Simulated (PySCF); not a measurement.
# C5H11PS: runs on many settings

Which settings matter for C5H11PS (`C=CCPCSC`), and how do bad ones show?

Computed with PySCF 2.14.0, with density-fitted response routines of our own, on a single molecule, in the gas phase or a continuum. Atoms are numbered from 0 throughout.

## (1) The molecule as given

18 atoms, charge 0, multiplicity 1; geometry from: GFN2-xTB.

Bonds of the start (Å): C0–C1 1.32, C1–C2 1.50, C2–P3 1.87, P3–C4 1.87, C4–S5 1.82, S5–C6 1.81, C0–H7 1.08, C0–H8 1.08, C1–H9 1.08, C2–H10 1.10, C2–H11 1.10, P3–H12 1.40, C4–H13 1.09, C4–H14 1.09, C6–H15 1.08, C6–H16 1.09, C6–H17 1.09.

## (2) NMR shieldings: PBE0/pcSseg-1

The job: settings as JSON, then the geometry in Å.

```
{"job": {"kind": "nmr", "xc": "PBE0", "basis": "pcSseg-1"}, "charge": 0, "multiplicity": 1}
C     -1.612907     1.784169     0.059959
C     -2.308689     0.692775    -0.192117
C     -1.861341    -0.423723    -1.081623
P     -0.042354    -0.375120    -1.491292
C      0.581598    -0.976292     0.163799
S      2.315729    -1.517813     0.092930
C      3.098169     0.072001    -0.280189
H     -1.983309     2.568023     0.698017
H     -0.637953     1.937861    -0.379864
H     -3.288877     0.554612     0.249023
H     -2.402968    -0.364322    -2.033547
H     -2.110581    -1.388532    -0.625466
H     -0.036519    -1.648886    -2.075958
H      0.010776    -1.841026     0.506106
H      0.500273    -0.175874     0.903510
H      4.163691    -0.113430    -0.365545
H      2.903356     0.769115     0.530406
H      2.703147     0.452779    -1.219324
```

Level: GIAO PBE0/pcSseg-1 NMR shielding, non-relativistic, gas phase.

The run is started by

```bash
$ OMP_NUM_THREADS=1 python probes_run.py task.json out
```

The driver reads the jobs from task.json and runs them one after another.

What it wrote:

```text
coarse grid: 15504 points
cycle   1  E = -936.0043748046  dE =  5.619e-01  |g| = 3.604e-01  |ddm| = 3.799e+00
cycle   2  E = -936.0075244695  dE = -3.150e-03  |g| = 3.537e-01  |ddm| = 6.810e-01
cycle   3  E = -936.0402157675  dE = -3.269e-02  |g| = 4.387e-02  |ddm| = 3.421e-01
cycle   4  E = -936.0406628891  dE = -4.471e-04  |g| = 2.080e-02  |ddm| = 8.752e-02
cycle   5  E = -936.0407703531  dE = -1.075e-04  |g| = 5.437e-03  |ddm| = 2.837e-02
cycle   6  E = -936.0407765139  dE = -6.161e-06  |g| = 2.451e-03  |ddm| = 7.045e-03
final grid: 138808 points
cycle   7  E = -936.0874213003  dE = -2.828e-05  |g| = 1.106e-02  |ddm| = 3.054e-02
cycle   8  E = -936.0873934991  dE =  2.780e-05  |g| = 1.513e-02  |ddm| = 2.279e-02
cycle   9  E = -936.0874517637  dE = -5.826e-05  |g| = 1.801e-03  |ddm| = 1.446e-02
cycle  10  E = -936.0874525849  dE = -8.213e-07  |g| = 2.855e-04  |ddm| = 1.585e-03
cycle  11  E = -936.0874526052  dE = -2.023e-08  |g| = 9.804e-05  |ddm| = 4.277e-04
cycle  12  E = -936.0874526077  dE = -2.539e-09  |g| = 2.604e-05  |ddm| = 1.417e-04
cycle  13  E = -936.0874526079  dE = -1.608e-10  |g| = 8.414e-06  |ddm| = 3.704e-05
converged SCF energy = -936.0874526079

GIAO shielding tensors (ppm)
atom      isotropic    diamagn.    paramagn.     s11        s22        s33       span
  0 C       64.003     256.909    -192.906    -51.471     73.317    170.164    221.636
  1 C       44.356     255.409    -211.053    -76.329     48.529    160.869    237.197
  2 C      155.689     254.820     -99.131    144.937    155.278    166.853     21.916
  3 P      434.940     967.355    -532.415    363.902    452.780    488.138    124.236
  4 C      152.927     254.086    -101.159    126.120    156.238    176.425     50.306
  5 S      560.822    1055.639    -494.817    440.056    479.753    762.658    322.602
  6 C      166.003     250.929     -84.927    149.255    163.989    184.764     35.510
  7 H       26.252      29.184      -2.932     23.640     25.782     29.333      5.693
  8 H       25.962      32.582      -6.620     22.184     25.205     30.497      8.312
  9 H       25.359      29.769      -4.410     22.965     25.840     27.271      4.306
 10 H       29.111      29.562      -0.451     24.515     26.753     36.065     11.551
 11 H       28.992      32.676      -3.684     23.857     28.708     34.412     10.555
 12 H       28.580      31.436      -2.856     23.757     27.942     34.041     10.284
 13 H       29.253      32.774      -3.522     23.025     29.376     35.356     12.331
 14 H       28.919      33.799      -4.880     22.356     30.258     34.144     11.788
 15 H       29.885      27.889       1.996     24.826     26.652     38.177     13.350
 16 H       29.783      30.492      -0.709     25.332     27.132     36.886     11.554
 17 H       28.763      30.216      -1.453     22.657     29.177     34.453     11.796
```

Run time: 46 s. Hardware: 1 thread of Intel Xeon Platinum 8488C, shared host; peak memory 0.99 GiB.

The references, computed at this level on geometries of the same kind, shield at (ppm): 1H TMS 31.72, 13C TMS 186.9, 31P H3PO4 318.4, 33S CS2 504. Their shielding less the atom's gives the shift. The references are single molecules in the gas phase, so shifts against H2O, NH3, PH3, H3PO4 or CFCl3 are not on the usual liquid scales and can be off by tens of ppm. Atoms listed in one row are averaged.

```
        atoms                                 environment  σ (ppm)  δ (ppm)  δ scaled to CDCl3
           C1                                   alkene CH     44.4    142.6              137.2
           C0                        terminal =CH2 carbon     64.0    122.9              118.1
           C4                   sp3 CH2 bonded to P and S    152.9     34.0               26.9
           C2                 allylic sp3 CH2 bonded to P    155.7     31.2               28.6
           C6                   methyl carbon bonded to S    166.0     20.9               14.1
           H9                    hydrogen on an alkene CH    25.36     6.36               6.10
           H8          hydrogen on a terminal =CH2 carbon    25.96     5.75               5.53
           H7          hydrogen on a terminal =CH2 carbon    26.25     5.47               5.26
          H12      hydrogen on a phosphorus bonded to 2 C    28.58     3.14                  –
     H10, H11  hydrogen on an allylic sp3 CH2 bonded to P    29.05     2.67               2.62
     H13, H14    hydrogen on an sp3 CH2 bonded to P and S    29.09     2.63               2.59
H15, H16, H17     hydrogen on a methyl carbon bonded to S    29.48     2.24               2.22
           P3                 phosphorus bonded to 2 C, H    434.9   -116.6                  –
           S5                              sulfide sulfur      561      -57                  –
```

The scaled column applies a straight-line fit of computed shieldings to shifts measured in CDCl3, with any fitted terms for Cl, Br or S neighbours (root-mean-square error 0.16 ppm for H, 1.9 ppm for C).

The run also stored atomic charges by several schemes (e):

```
atoms  Mulliken    IAO  Hirshfeld  ESP fit
   C0     -0.17  -0.33      -0.11    -0.40
   C1     -0.22  -0.13      -0.04    -0.10
   C2     -0.42  -0.44      -0.11    -0.19
   P3      0.21   0.33       0.13    -0.18
   C4     -0.54  -0.52      -0.12    -0.37
   S5     -0.04   0.08      -0.02    -0.20
   C6     -0.39  -0.51      -0.13    -0.23
```

Mayer bond orders: C0–C1 1.99, C1–C2 1.03, C2–P3 0.98, P3–C4 0.92, C4–S5 1.00, S5–C6 0.99.

## (3) Ultraviolet spectrum: PBE0/def2-SVPD

The job, as its differences from that of step 2:

```diff
@@ -1,2 +1,2 @@
-{"job": {"kind": "nmr", "xc": "PBE0", "basis": "pcSseg-1"}, "charge": 0, "multiplicity": 1}
+{"job": {"kind": "uv", "xc": "PBE0", "basis": "def2-SVPD", "nstates": 6, "ntriplets": 2}, "charge": 0, "multiplicity": 1}
 C     -1.612907     1.784169     0.059959
```

With the program's defaults for keys left out, this is: TDDFT PBE0/def2-SVPD, vertical, gas phase, core orbitals frozen in the response.

What it wrote:

```text
coarse grid: 15504 points
cycle   1  E = -935.6542653750  dE =  5.056e-01  |g| = 3.385e-01  |ddm| = 6.001e+00
cycle   2  E = -935.6559488048  dE = -1.683e-03  |g| = 3.430e-01  |ddm| = 1.217e+00
cycle   3  E = -935.6879633872  dE = -3.201e-02  |g| = 4.274e-02  |ddm| = 5.877e-01
cycle   4  E = -935.6883917237  dE = -4.283e-04  |g| = 2.185e-02  |ddm| = 1.319e-01
cycle   5  E = -935.6885277254  dE = -1.360e-04  |g| = 5.589e-03  |ddm| = 4.430e-02
cycle   6  E = -935.6885353767  dE = -7.651e-06  |g| = 1.958e-03  |ddm| = 1.160e-02
final grid: 138808 points
cycle   7  E = -935.7922236974  dE = -3.633e-05  |g| = 1.046e-02  |ddm| = 1.313e-01
cycle   8  E = -935.7922004069  dE =  2.329e-05  |g| = 1.393e-02  |ddm| = 3.596e-02
cycle   9  E = -935.7922521369  dE = -5.173e-05  |g| = 1.656e-03  |ddm| = 2.165e-02
cycle  10  E = -935.7922528659  dE = -7.289e-07  |g| = 3.038e-04  |ddm| = 2.743e-03
cycle  11  E = -935.7922528893  dE = -2.344e-08  |g| = 1.041e-04  |ddm| = 7.176e-04
cycle  12  E = -935.7922528924  dE = -3.112e-09  |g| = 2.588e-05  |ddm| = 2.616e-04
cycle  13  E = -935.7922528926  dE = -1.899e-10  |g| = 8.820e-06  |ddm| = 6.529e-05
converged SCF energy = -935.7922528926

Static polarisability (au): isotropic 107.317, principal 90.139 104.592 127.221

Singlet excitations
state   eV       nm        f      main configurations
  1   5.0982    243.2   0.00508   H->L 0.49, H->L+1 0.39
  2   5.4216    228.7   0.00226   H->L 0.40, H->L+1 0.39, H->L+2 0.16
  3   5.7095    217.2   0.00875   H->L+2 0.72, H->L+3 0.09
  4   5.9377    208.8   0.00643   H->L+3 0.57, H->L+1 0.14, H->L+4 0.09
  5   5.9601    208.0   0.00570   H-1->L 0.85, H->L+3 0.10
  6   6.2193    199.4   0.00897   H->L+4 0.83

Triplet excitations (Tamm-Dancoff, eV): 4.4209 4.7240
```

It took 64 s on 1 thread of Intel Xeon Platinum 8488C, shared host; peak memory 0.97 GiB.

Frontier orbitals and where they lie:

```
orbital     eV                      atoms
 HOMO−3  -8.73  S5 50 %, C4 14 %, C6 10 %
 HOMO−2  -7.74   C0 38 %, C1 35 %, C2 8 %
 HOMO−1  -7.14   P3 55 %, C2 11 %, C4 9 %
   HOMO  -6.23   S5 63 %, C4 10 %, C6 9 %
   LUMO  -0.04   C1 27 %, C0 26 %, P3 7 %
 LUMO+1   0.33   S5 28 %, P3 10 %, C2 9 %
 LUMO+2   0.61  S5 18 %, P3 16 %, C6 10 %
```

With each of the 6 states as a Gaussian band of 0.4 eV half-width at 1/e, the curve within the window shown has maxima at 209 nm (ε 990) L/(mol cm). Beyond the last state computed it falls off for lack of states. The curve at chosen wavelengths:

| nm | ε (L/mol/cm) |
| --- | --- |
| 190 | 277 |
| 193 | 423 |
| 197 | 636 |
| 200 | 783 |
| 204 | 926 |
| 207 | 979 |
| 210 | 983 |
| 214 | 923 |
| 217 | 843 |
| 221 | 717 |
| 224 | 623 |
| 227 | 540 |
| 231 | 451 |
| 234 | 401 |
| 238 | 348 |
| 241 | 315 |
| 244 | 282 |
| 248 | 238 |
| 251 | 205 |
| 255 | 160 |
| 258 | 129 |
| 261 | 102 |
| 265 | 71 |
| 268 | 52 |
| 272 | 34 |
| 275 | 23 |

Ground-state properties from the same run:

```
           property  computed
  dipole moment (D)      1.61
polarisability (Å³)     15.90
 HOMO–LUMO gap (eV)      6.19
      −ε(HOMO) (eV)      6.23
```

(Part 1 of 2 ends here.)
